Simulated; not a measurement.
# PbO2: the cost of one run

Method: DFT r2SCAN, scalar-relativistic, plane waves, PAW.

## 1. Starting point

Symmetry: I-42d, No. 122, tetragonal system. Conventional cell: a = 4.949 Å, b = 4.949 Å, c = 7.318 Å, α = 90.00°, β = 90.00°, γ = 90.00°. Si (site symmetry -4) is surrounded by 4 O at 1.61 Å. O (site symmetry 2) has 2 Si at 1.61 Å as nearest neighbours.

Structure file:

```
Si O
1.0
    -2.47439    2.47439    3.65893
     2.47439   -2.47439    3.65893
     2.47439    2.47439   -3.65893
Si O
2 4
Cartesian
  0.0000 0.0000 0.0000
  0.0000 2.4744 1.8295
  0.4823 1.2372 0.9147
  1.2372 2.9567 2.7442
  -1.2372 1.9921 2.7442
  -0.4823 3.7116 0.9147
```

It goes back to an entry of the Materials Project, which need not be the stable form.

It is the result of an earlier relaxation at this level (volume 14.93 Å³/atom; gap on the mesh: 6.55 eV).

## 2. Swap Si → Pb

PbO2 starts from the relaxed positions of SiO2, with all lengths scaled by 1.087, a guess from tabulated radii.

## 3. Quick check of gap, pressure and forces (PbO2)

File input.yaml:

```yaml
crystal:
  lattice:
    - [-2.6899637123, 2.6899637123, 3.9776974598]
    - [2.6899637123, -2.6899637123, 3.9776974598]
    - [2.6899637123, 2.6899637123, -3.9776974598]
  atoms:
    - { symbol: Pb, position: [0.0, 0.0, 0.0] }
    - { symbol: Pb, position: [0.75, 0.25, 0.5] }
    - { symbol: O, position: [0.375, 0.2224564639, 0.3474564639] }
    - { symbol: O, position: [0.9724564639, 0.625, 0.8474564639] }
    - { symbol: O, position: [0.7775435361, 0.125, 0.1525435361] }
    - { symbol: O, position: [0.875, 0.0275435361, 0.6525435361] }
basis:
  ecutwfc: 500
kpoints:
  mp_grid: { grid: [6, 6, 6] }
hamiltonian:
  xc: r2scan
scf:
  occupations: { method: gaussian, width: 0.1 }
output:
  forces: true
  stress: true
  eigenvalues: true
```

Command:

```bash
$ dft run input.yaml --threads 1 --pin off --max-ram 2560MiB --backend cpu --events-out ev --progress --plain --runs-dir out
```

Q: Estimate wall time and peak memory on 1 thread of Intel Xeon Platinum 8488C (Sapphire Rapids), shared host.

About 14 s, with a peak of 0.8 GiB.
